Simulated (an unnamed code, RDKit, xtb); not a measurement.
# C6H5FOS: which of the isomers drawn lies lowest?

Which of a sample of isomers of C6H5FOS is the most stable in the gas at 298.15 K, and what are its properties? The sample is small against all isomers, and the most stable one of this formula need not be in it.

Plan: many cheap relaxations first (GFN2-xTB), then density-functional screening, relaxation at B3LYP/def2-SVP, vibrations (at GFN2-xTB) and a final energy. The numbers are computed, not measured.

### Step 1. Candidates

Isomers were taken from a list of plausible structures; this is a sample, not all of them. That gives 4 candidates.

| label | SMILES | spin |
| --- | --- | --- |
| c165 | C#C[C@@H]1SCC(=O)[C@@H]1F | singlet |
| c217 | C#C[C@@H]1SC=C(O)[C@@H]1F | singlet |
| c234 | C#C[C@@H]1SCC(=O)[C@H]1F | singlet |
| c395 | C#C[C@@H]1SC=C(O)[C@H]1F | singlet |

Candidates are built by distance geometry, with a force field where one applies, in up to four conformers (letters a to d).

### Step 2. First filter: tight binding

All 9 starts are relaxed the same way. One of them, c165a (taken from a list of tautomers, embedded by distance geometry and MMFF94), in full:

The input, start.xyz:

```xyz
14
c165a
C     -1.222496     1.779247    -2.827171
C     -0.835530     1.792820    -1.720872
C     -0.339319     1.726711    -0.307745
C     -0.637164    -0.794201     0.290738
C     -1.795576     0.033501     0.667454
C     -1.496709     1.516958     0.686341
F     -2.480180     2.364009     0.395309
O     -2.916615    -0.400712     0.987358
S      0.728711     0.272000    -0.038489
H     -1.552873     1.862047    -3.846449
H      0.243186     2.645980    -0.082969
H     -0.869721    -1.415896    -0.581235
H     -0.374532    -1.481396     1.116241
H     -1.130397     1.788755     1.760165
```

Started as:

```
$ xtb start.xyz --gfn 2 --opt
```

The program printed, shortened:

```text
* xtb version 6.7.1
[...]
          :  # basis functions                  47          :
[...]
          :  # electrons                        48          :
[...]
          :  Hamiltonian                  GFN2-xTB          :
[...]
          :  net charge                          0          :
          :  unpaired electrons                  0          :
[...]
   *** convergence criteria satisfied after 12 iterations ***
[...]
   *** GEOMETRY OPTIMIZATION CONVERGED AFTER 10 ITERATIONS ***
[...]
   *** convergence criteria satisfied after 3 iterations ***
[...]
         ::                     SUMMARY                     ::
         :::::::::::::::::::::::::::::::::::::::::::::::::::::
         :: total energy             -27.348446634787 Eh    ::
         :: gradient norm              0.000890044332 Eh/a0 ::
         :: HOMO-LUMO gap              2.697367933753 eV    ::
         ::.................................................::
         :: SCC energy               -27.679358019101 Eh    ::
         :: -> isotropic ES            0.038107274586 Eh    ::
         :: -> anisotropic ES          0.000560857400 Eh    ::
         :: -> anisotropic XC          0.010878138028 Eh    ::
         :: -> dispersion             -0.012235132125 Eh    ::
         :: repulsion energy           0.330911384314 Eh    ::
         :: add. restraining           0.000000000000 Eh    ::
         :: total charge              -0.000000000000 e     ::
         :::::::::::::::::::::::::::::::::::::::::::::::::::::
[...]
        24        2.0000           -0.3897667             -10.6061 (HOMO)
        25                         -0.2906403              -7.9087 (LUMO)
[...]
     #   Z          covCN         q      C6AA      α(0)
     1   6 C        1.909    -0.084    33.400     9.334
     2   6 C        2.020    -0.018    31.504     9.065
     3   6 C        3.853     0.037    19.919     6.348
     4   6 C        3.800    -0.045    21.377     6.583
     5   6 C        2.873     0.235    23.097     7.878
     6   6 C        3.778     0.134    18.436     6.117
     7   9 F        0.784    -0.223    11.481     4.002
     8   8 O        0.856    -0.301    19.799     5.966
     9  16 S        2.161    -0.162   147.882    20.467
    10   1 H        0.928     0.096     1.821     2.110
    11   1 H        0.924     0.080     1.981     2.201
    12   1 H        0.924     0.090     1.882     2.146
    13   1 H        0.925     0.089     1.885     2.147
    14   1 H        0.923     0.072     2.059     2.244
[...]
     #   Z sym  total        # sym  WBO       # sym  WBO       # sym  WBO
 ---------------------------------------------------------------------------
     1   6 C    3.972 --     2 C    2.882    10 H    0.968
     2   6 C    3.979 --     1 C    2.882     3 C    1.060
     3   6 C    3.982 --     2 C    1.060     6 C    0.959    11 H    0.947
                             9 S    0.939
     4   6 C    3.982 --     9 S    1.001     5 C    0.986    13 H    0.949
                            12 H    0.946
     5   6 C    3.926 --     8 O    1.910     4 C    0.986     6 C    0.946
     6   6 C    3.913 --     3 C    0.959     7 F    0.948     5 C    0.946
                            14 H    0.934
     7   9 F    1.035 --     6 C    0.948
     8   8 O    2.139 --     5 C    1.910
     9  16 S    2.090 --     4 C    1.001     3 C    0.939
    10   1 H    0.990 --     1 C    0.968
[...]
molecular dipole:
                 x           y           z       tot (Debye)
 q only:        0.950      -0.142      -0.189
   full:        0.816      -0.144      -0.183       2.157
molecular quadrupole (traceless):
[...]
          | TOTAL ENERGY              -27.348446634787 Eh   |
          | GRADIENT NORM               0.000890044332 Eh/α |
          | HOMO-LUMO GAP               2.697367933753 eV   |
           -------------------------------------------------
[...]
```

### Step 3. What the search left

9 of the 9 relaxations converged; the search merged 1 into others by its test of bonds and energy. 8 distinct structures remain:

| label | start | SMILES after | spin | energy (kcal/mol) |
| --- | --- | --- | --- | --- |
| c165a | drawn | C#C[C@@H]1SCC(=O)[C@@H]1F | singlet | 0.0 |
| c234a | drawn | C#C[C@@H]1SCC(=O)[C@H]1F | singlet | 0.0 |
| c234b | drawn | C#C[C@@H]1SCC(=O)[C@H]1F | singlet | 0.7 |
| c395b | drawn | C#C[C@@H]1SC=C(O)[C@H]1F | singlet | 1.3 |
| c395a | drawn | C#C[C@@H]1SC=C(O)[C@H]1F | singlet | 1.7 |
| c165b | drawn | C#C[C@@H]1SCC(=O)[C@@H]1F | singlet | 2.2 |
| c217a | drawn | C#C[C@@H]1SC=C(O)[C@@H]1F | singlet | 2.9 |
| c217c | drawn | C#C[C@@H]1SC=C(O)[C@@H]1F | singlet | 4.3 |

### Step 4. Second filter: single points

A choice of the minima (the low ones first, few conformers of a pattern, up to a cap) and the lowest that fell apart get a single point at r2SCAN-D4/def2-SVP on the tight-binding geometry, and one at HF/STO-3G for comparison. Some singlets are also tried as triplets at the same geometry (label ending in t). The first, c165a:

The input, input.yaml:

```yaml
crystal:
  periodic: [false, false, false]
  atoms:
    - {symbol: C, position_ang: [-1.217809, 1.684484, -2.769376]}
    - {symbol: C, position_ang: [-0.808612, 1.762735, -1.647430]}
    - {symbol: C, position_ang: [-0.325790, 1.777966, -0.288913]}
    - {symbol: C, position_ang: [-0.648447, -0.767550, 0.243312]}
    - {symbol: C, position_ang: [-1.845139, 0.069415, 0.633549]}
    - {symbol: C, position_ang: [-1.450352, 1.546525, 0.721855]}
    - {symbol: F, position_ang: [-2.521061, 2.368995, 0.512944]}
    - {symbol: O, position_ang: [-2.938127, -0.365834, 0.840073]}
    - {symbol: S, position_ang: [0.778323, 0.336387, 0.033532]}
    - {symbol: H, position_ang: [-1.575544, 1.648538, -3.754296]}
    - {symbol: H, position_ang: [0.244131, 2.685531, -0.084491]}
    - {symbol: H, position_ang: [-0.856693, -1.287655, -0.694495]}
    - {symbol: H, position_ang: [-0.425726, -1.510068, 1.009040]}
    - {symbol: H, position_ang: [-1.088369, 1.740354, 1.743372]}
basis:
  gaussian:
    orbitals: def2-SVP
hamiltonian:
  xc: {name: r2SCAN}
  dispersion: d4
scf:
  lower_state_search: "off"
output: {orbitals: {seedname: orbitals}}
```

Started as:

```
$ dft run input.yaml --threads 2 --pin off --max-ram 5220MiB --events-out events.jsonl --progress --plain --runs-dir runs
```

The program printed, shortened:

```text
Warning: RAYON_NUM_THREADS=2 ignored (pool sized by the plan → 2); use --threads N
Functional definition: r2SCAN
  name "r2SCAN"
[...]
1734 factors; their error is unknown
[...]
mean field -21881.74141329 eV, -804.1391649613 hartree, gradient 4.4e-6 eV, S^2 0.000000; 0 other end points of the search recorded, 0 dependent functions left out
reference -21881.74142234 eV, -804.1391652940 hartree; 37, 37 occupied and 118, 118 virtual orbitals, 1734 factors
Total energy: -21881.85622996 eV, -804.1433843963 hartree
Checks for a lower state left out: stability, starts, cluster_reference, orbital_swaps, neighbouring_geometries, increment
```

It took 6.6 s on 2 threads of Intel Xeon at 2.50GHz (Skylake/Cascade Lake), shared host; peak memory 0.22 GiB.

Relative energies in kcal/mol, each column from its lowest structure that stays in one piece:

| label | SMILES | spin | GFN2-xTB | HF/STO-3G | r2SCAN-D4/def2-SVP |
| --- | --- | --- | --- | --- | --- |
| c165a | C#C[C@@H]1SCC(=O)[C@@H]1F | singlet | 0.0 | 0.5 | 0.0 |
| c234b | C#C[C@@H]1SCC(=O)[C@H]1F | singlet | 0.7 | 0.0 | 1.3 |
| c234a | C#C[C@@H]1SCC(=O)[C@H]1F | singlet | 0.0 | 0.3 | 1.9 |
| c165b | C#C[C@@H]1SCC(=O)[C@@H]1F | singlet | 2.2 | 1.7 | 3.2 |
| c217a | C#C[C@@H]1SC=C(O)[C@@H]1F | singlet | 2.9 | 16.1 | 10.2 |
| c395b | C#C[C@@H]1SC=C(O)[C@H]1F | singlet | 1.3 | 14.7 | 10.4 |
| c395a | C#C[C@@H]1SC=C(O)[C@H]1F | singlet | 1.7 | 15.2 | 10.8 |
| c217c | C#C[C@@H]1SC=C(O)[C@@H]1F | singlet | 4.3 | 16.0 | 12.8 |
| c165at | C#C[C@@H]1SCC(=O)[C@@H]1F | triplet | – | – | 80.0 |

### Step 5. Third filter: density-functional geometries

4 candidates are relaxed at B3LYP/def2-SVP (chosen among the lowest in one piece, one conformer a pattern). The first, c165a:

Changes to input.yaml since step 4:

```diff
@@ -21,6 +21,6 @@
 hamiltonian:
-  xc: {name: r2SCAN}
-  dispersion: d4
+  xc: {name: B3LYP}
 scf:
-  lower_state_search: "off"
-output: {orbitals: {seedname: orbitals}}
+  lower_state_search: off
+relax:
+  f_tol: 0.006
```

Started as:

```
$ dft run input.yaml --threads 2 --pin off --max-ram 5220MiB --events-out events.jsonl --progress --plain --runs-dir runs
```

The program printed:

```text
Warning: RAYON_NUM_THREADS=2 ignored (pool sized by the plan → 2); use --threads N
The last accepted step is kept in runs//last_step.txt (removed where the run ends without a failure and the disk answers)
Functional definition: B3LYP
  name "B3LYP"
  parameter a0 = 0.2
  parameter ax = 0.72
  parameter ac = 0.81
  exchange = (1 - a0 - ax)*slater_x + ax*b88_x + a0*exact_x
  correlation = (1 - ac)*vwn_rpa_c + ac*lyp_c
these checks for a lower state are left out or cut short: stability, starts, cluster_reference, orbital_swaps, neighbouring_geometries, increment
1724 factors; integrals over basis functions are off by at most 3.5e-4 eV
mean field evaluation 1: about -21879.6049 eV, gradient 6.3e1 eV
mean field evaluation 2: about -21871.0071 eV, gradient 9.0e1 eV
mean field evaluation 4: about -21888.5364 eV, gradient 6.8e0 eV
mean field evaluation 8: about -21888.6918 eV, gradient 3.3e-1 eV
mean field evaluation 16: about -21888.6921 eV, gradient 8.4e-5 eV
mean field -21888.69207859 eV, -804.3945971997 hartree, gradient 6.0e-6 eV, S^2 0.000000; 0 other end points of the search recorded, 0 dependent functions left out
the calculation of the forces begins
reference -21888.69233347 eV, -804.3946065666 hartree; 37, 37 occupied and 118, 118 virtual orbitals, 1724 factors
relax step   1: F+E_penalty+E_count = -21888.69207859 eV  Δ(F+E_penalty+E_count) = +0.000e0 eV  max|allowed force component| = 1.018e0 eV/Å  Δτ_max = 0.0000 Å  (17 SCF iters, accepted)
these checks for a lower state are left out or cut short: stability, starts, cluster_reference, orbital_swaps, neighbouring_geometries, increment
1724 factors; integrals over basis functions are off by at most 3.6e-4 eV
mean field -21888.76313678 eV, -804.3972085402 hartree, gradient 2.0e-6 eV, S^2 0.000000; 0 other end points of the search recorded, 0 dependent functions left out
the calculation of the forces begins
reference -21888.76339334 eV, -804.3972179687 hartree; 37, 37 occupied and 118, 118 virtual orbitals, 1724 factors
relax step   2: F+E_penalty+E_count = -21888.76313678 eV  Δ(F+E_penalty+E_count) = -7.106e-2 eV  max|allowed force component| = 2.906e-1 eV/Å  Δτ_max = 0.0873 Å  (23 SCF iters, accepted)
these checks for a lower state are left out or cut short: stability, starts, cluster_reference, orbital_swaps, neighbouring_geometries, increment
1724 factors; integrals over basis functions are off by at most 3.6e-4 eV
mean field evaluation 32: about -21888.7705 eV, gradient 3.4e-4 eV
mean field -21888.77048432 eV, -804.3974785573 hartree, gradient 2.0e-6 eV, S^2 0.000000; 0 other end points of the search recorded, 0 dependent functions left out
the calculation of the forces begins
reference -21888.77074163 eV, -804.3974880131 hartree; 37, 37 occupied and 118, 118 virtual orbitals, 1724 factors
relax step   3: F+E_penalty+E_count = -21888.77048432 eV  Δ(F+E_penalty+E_count) = -7.348e-3 eV  max|allowed force component| = 1.016e-1 eV/Å  Δτ_max = 0.0517 Å  (24 SCF iters, accepted)
[... 5 lines left out ...]
relax step   4: F+E_penalty+E_count = -21888.77166647 eV  Δ(F+E_penalty+E_count) = -1.182e-3 eV  max|allowed force component| = 9.518e-2 eV/Å  Δτ_max = 0.0284 Å  (23 SCF iters, accepted)
[... 5 lines left out ...]
relax step   5: F+E_penalty+E_count = -21888.77243218 eV  Δ(F+E_penalty+E_count) = -7.657e-4 eV  max|allowed force component| = 6.916e-2 eV/Å  Δτ_max = 0.0224 Å  (23 SCF iters, accepted)
[... 5 lines left out ...]
relax step   6: F+E_penalty+E_count = -21888.77286030 eV  Δ(F+E_penalty+E_count) = -4.281e-4 eV  max|allowed force component| = 4.252e-2 eV/Å  Δτ_max = 0.0173 Å  (23 SCF iters, accepted)
[... 5 lines left out ...]
relax step   7: F+E_penalty+E_count = -21888.77312898 eV  Δ(F+E_penalty+E_count) = -2.687e-4 eV  max|allowed force component| = 3.262e-2 eV/Å  Δτ_max = 0.0170 Å  (23 SCF iters, accepted)
[... 6 lines left out ...]
relax step   8: F+E_penalty+E_count = -21888.77320652 eV  Δ(F+E_penalty+E_count) = -7.753e-5 eV  max|allowed force component| = 1.816e-2 eV/Å  Δτ_max = 0.0050 Å  (15 SCF iters, accepted)
[... 5 lines left out ...]
relax step   9: F+E_penalty+E_count = -21888.77324261 eV  Δ(F+E_penalty+E_count) = -3.610e-5 eV  max|allowed force component| = 9.507e-3 eV/Å  Δτ_max = 0.0035 Å  (15 SCF iters, accepted)
these checks for a lower state are left out or cut short: stability, starts, cluster_reference, orbital_swaps, neighbouring_geometries, increment
1724 factors; integrals over basis functions are off by at most 3.6e-4 eV
mean field -21888.77325907 eV, -804.3975805273 hartree, gradient 2.2e-6 eV, S^2 0.000000; 0 other end points of the search recorded, 0 dependent functions left out
the calculation of the forces begins
reference -21888.77351660 eV, -804.3975899916 hartree; 37, 37 occupied and 118, 118 virtual orbitals, 1724 factors
relax step  10: F+E_penalty+E_count = -21888.77325907 eV  Δ(F+E_penalty+E_count) = -1.645e-5 eV  max|allowed force component| = 5.801e-3 eV/Å  Δτ_max = 0.0028 Å  (15 SCF iters, accepted)
Total energy: -21888.77351660 eV, -804.3975899916 hartree
Atom 0 at    -1.218954     1.812150    -2.841602 Å, force     0.000560     0.001947    -0.002938 eV/Å
Atom 1 at    -0.813371     1.787255    -1.700588 Å, force     0.000777    -0.000821     0.005801 eV/Å
Atom 2 at    -0.337721     1.750917    -0.323767 Å, force     0.000266     0.005078    -0.005177 eV/Å
Atom 3 at    -0.627442    -0.820161     0.306996 Å, force    -0.000788    -0.004942     0.000009 eV/Å
Atom 4 at    -1.835361     0.045337     0.667637 Å, force    -0.001642    -0.000475     0.002493 eV/Å
Atom 5 at    -1.466556     1.539571     0.700655 Å, force    -0.003039     0.000069    -0.000840 eV/Å
Atom 6 at    -2.562656     2.317602     0.472068 Å, force     0.004577    -0.002085     0.001243 eV/Å
Atom 7 at    -2.936758    -0.375310     0.889544 Å, force     0.002671     0.001057    -0.002791 eV/Å
Atom 8 at     0.792849     0.307869     0.026253 Å, force    -0.002841     0.000732    -0.000644 eV/Å
Atom 9 at    -1.577273     1.836851    -3.853876 Å, force     0.000255    -0.001745     0.002811 eV/Å
Atom 10 at     0.241494     2.657694    -0.092933 Å, force    -0.001172    -0.001450    -0.000679 eV/Å
Atom 11 at    -0.868685    -1.415551    -0.588599 Å, force     0.000935     0.001310     0.002623 eV/Å
Atom 12 at    -0.402884    -1.516639     1.128933 Å, force    -0.000503     0.001604    -0.001535 eV/Å
Atom 13 at    -1.065895     1.762239     1.707954 Å, force    -0.000057    -0.000280    -0.000376 eV/Å
Dipole moment:     0.440973    -0.027348    -0.038581 e Å
Checks for a lower state left out: stability, starts, cluster_reference, orbital_swaps, neighbouring_geometries, increment
```

Wall time 1.8 min (2 threads of Intel Xeon at 2.50GHz (Skylake/Cascade Lake), shared host); peak memory 0.45 GiB.

Energy change by step (eV): 0.0000, -0.0711, -0.0784, -0.0796, -0.0804, -0.0808, -0.0811, -0.0811, -0.0812, -0.0812.

After the run. Bond lengths: C1–C2 1.211 Å, C2–C3 1.457 Å, C4–C5 1.529 Å, C3–C6 1.539 Å, C5–C6 1.539 Å, C6–F7 1.363 Å, C5–O8 1.200 Å, C3–S9 1.866 Å, C4–S9 1.835 Å, C1–H10 1.074 Å, C3–H11 1.100 Å, C4–H12 1.102 Å, C4–H13 1.100 Å, C6–H14 1.107 Å. Some angles: C1–C2–C3 179.4°, C2–C3–C6 113.1°, C2–C3–S9 113.2°, C6–C3–S9 102.3°, C4–C5–C6 111.4°, C4–C5–O8 124.8°, C6–C5–O8 123.8°, C5–C4–S9 107.4°, C3–C6–C5 107.1°, C3–C6–F7 113.6°.

### Step 6. The relaxed candidates

| label | spin | r2SCAN-D4/def2-SVP (kcal/mol) | B3LYP/def2-SVP, relaxed (kcal/mol) | time |
| --- | --- | --- | --- | --- |
| c165a | singlet | 0.0 | 0.0 | 1.8 min |
| c234b | singlet | 1.3 | 0.4 | 2.4 min |
| c217a | singlet | 10.2 | 9.8 | 1.8 min |
| c395b | singlet | 10.4 | 9.8 | 96 s |

c165a: Bond lengths: C1–C2 1.211 Å, C2–C3 1.457 Å, C4–C5 1.529 Å, C3–C6 1.539 Å, C5–C6 1.539 Å, C6–F7 1.363 Å, C5–O8 1.200 Å, C3–S9 1.866 Å, C4–S9 1.835 Å, C1–H10 1.074 Å, C3–H11 1.100 Å, C4–H12 1.102 Å, C4–H13 1.100 Å, C6–H14 1.107 Å. Some angles: C1–C2–C3 179.4°, C2–C3–C6 113.1°, C2–C3–S9 113.2°, C6–C3–S9 102.3°, C4–C5–C6 111.4°, C4–C5–O8 124.8°, C6–C5–O8 123.8°, C5–C4–S9 107.4°, C3–C6–C5 107.1°, C3–C6–F7 113.6°.

c234b: Bond lengths: C1–C2 1.211 Å, C2–C3 1.452 Å, C4–C5 1.529 Å, C3–C6 1.534 Å, C5–C6 1.537 Å, C6–F7 1.365 Å, C5–O8 1.200 Å, C3–S9 1.869 Å, C4–S9 1.836 Å, C1–H10 1.074 Å, C3–H11 1.104 Å, C4–H12 1.102 Å, C4–H13 1.101 Å, C6–H14 1.107 Å. Some angles: C1–C2–C3 179.7°, C2–C3–C6 115.3°, C2–C3–S9 111.2°, C6–C3–S9 103.4°, C4–C5–C6 111.7°, C4–C5–O8 124.5°, C6–C5–O8 123.7°, C5–C4–S9 107.7°, C3–C6–C5 106.9°, C3–C6–F7 112.5°.

c217a: Bond lengths: C1–C2 1.211 Å, C2–C3 1.458 Å, C4–C5 1.341 Å, C3–C6 1.541 Å, C5–C6 1.511 Å, C6–F7 1.388 Å, C5–O8 1.350 Å, C3–S9 1.878 Å, C4–S9 1.783 Å, C1–H10 1.074 Å, C3–H11 1.100 Å, C4–H12 1.090 Å, O8–H13 0.971 Å, C6–H14 1.107 Å. Some angles: C1–C2–C3 178.5°, C2–C3–C6 113.3°, C2–C3–S9 111.8°, C6–C3–S9 103.2°, C4–C5–C6 114.1°, C4–C5–O8 127.2°, C6–C5–O8 118.5°, C5–C4–S9 113.7°, C3–C6–C5 107.1°, C3–C6–F7 112.8°.

c395b: Bond lengths: C1–C2 1.211 Å, C2–C3 1.457 Å, C4–C5 1.345 Å, C3–C6 1.546 Å, C5–C6 1.503 Å, C6–F7 1.390 Å, C5–O8 1.354 Å, C3–S9 1.874 Å, C4–S9 1.771 Å, C1–H10 1.074 Å, C3–H11 1.101 Å, C4–H12 1.092 Å, O8–H13 0.967 Å, C6–H14 1.102 Å. Some angles: C1–C2–C3 178.7°, C2–C3–C6 112.9°, C2–C3–S9 110.7°, C6–C3–S9 106.7°, C4–C5–C6 114.9°, C4–C5–O8 129.2°, C6–C5–O8 115.8°, C5–C4–S9 115.4°, C3–C6–C5 107.2°, C3–C6–F7 109.6°.

### Step 7. Vibrations and thermal terms

The lowest few go on as finalists. In this search the thermal terms come from GFN2-xTB at its own nearest minimum. The first, c165a:

The input, start.xyz:

```xyz
14
c165a
C     -1.218954     1.812150    -2.841602
C     -0.813371     1.787255    -1.700588
C     -0.337721     1.750917    -0.323767
C     -0.627442    -0.820161     0.306996
C     -1.835361     0.045337     0.667637
C     -1.466556     1.539571     0.700655
F     -2.562656     2.317602     0.472068
O     -2.936758    -0.375310     0.889544
S      0.792849     0.307869     0.026253
H     -1.577273     1.836851    -3.853876
H      0.241494     2.657694    -0.092933
H     -0.868685    -1.415551    -0.588599
H     -0.402884    -1.516639     1.128933
H     -1.065895     1.762239     1.707954
```

Started as:

```
$ xtb start.xyz --gfn 2 --ohess tight
```

The program printed, shortened:

```text
* xtb version 6.7.1
[...]
          :  # basis functions                  47          :
[...]
          :  # electrons                        48          :
[...]
          :  Hamiltonian                  GFN2-xTB          :
[...]
          :  net charge                          0          :
          :  unpaired electrons                  0          :
[...]
   *** convergence criteria satisfied after 12 iterations ***
[...]
   *** GEOMETRY OPTIMIZATION CONVERGED AFTER 14 ITERATIONS ***
[...]
   *** convergence criteria satisfied after 3 iterations ***
[...]
         ::                     SUMMARY                     ::
         :::::::::::::::::::::::::::::::::::::::::::::::::::::
         :: total energy             -27.348449374421 Eh    ::
         :: gradient norm              0.000356970181 Eh/a0 ::
         :: HOMO-LUMO gap              2.696354178744 eV    ::
         ::.................................................::
         :: SCC energy               -27.679106283027 Eh    ::
         :: -> isotropic ES            0.038090621034 Eh    ::
         :: -> anisotropic ES          0.000549503024 Eh    ::
         :: -> anisotropic XC          0.010870281494 Eh    ::
         :: -> dispersion             -0.012234828921 Eh    ::
         :: repulsion energy           0.330656908605 Eh    ::
         :: add. restraining           0.000000000000 Eh    ::
         :: total charge              -0.000000000000 e     ::
         :::::::::::::::::::::::::::::::::::::::::::::::::::::
[...]
        24        2.0000           -0.3897476             -10.6056 (HOMO)
        25                         -0.2906586              -7.9092 (LUMO)
[...]
molecular dipole:
                 x           y           z       tot (Debye)
 q only:        0.947      -0.147      -0.199
   full:        0.812      -0.147      -0.192       2.154
molecular quadrupole (traceless):
[...]
          | TOTAL ENERGY              -27.348449374426 Eh   |
          | TOTAL ENTHALPY            -27.246922017753 Eh   |
          | TOTAL FREE ENERGY         -27.291299218525 Eh   |
          | GRADIENT NORM               0.000357108593 Eh/α |
[...]
```

(Continued in part 2 of 2.)
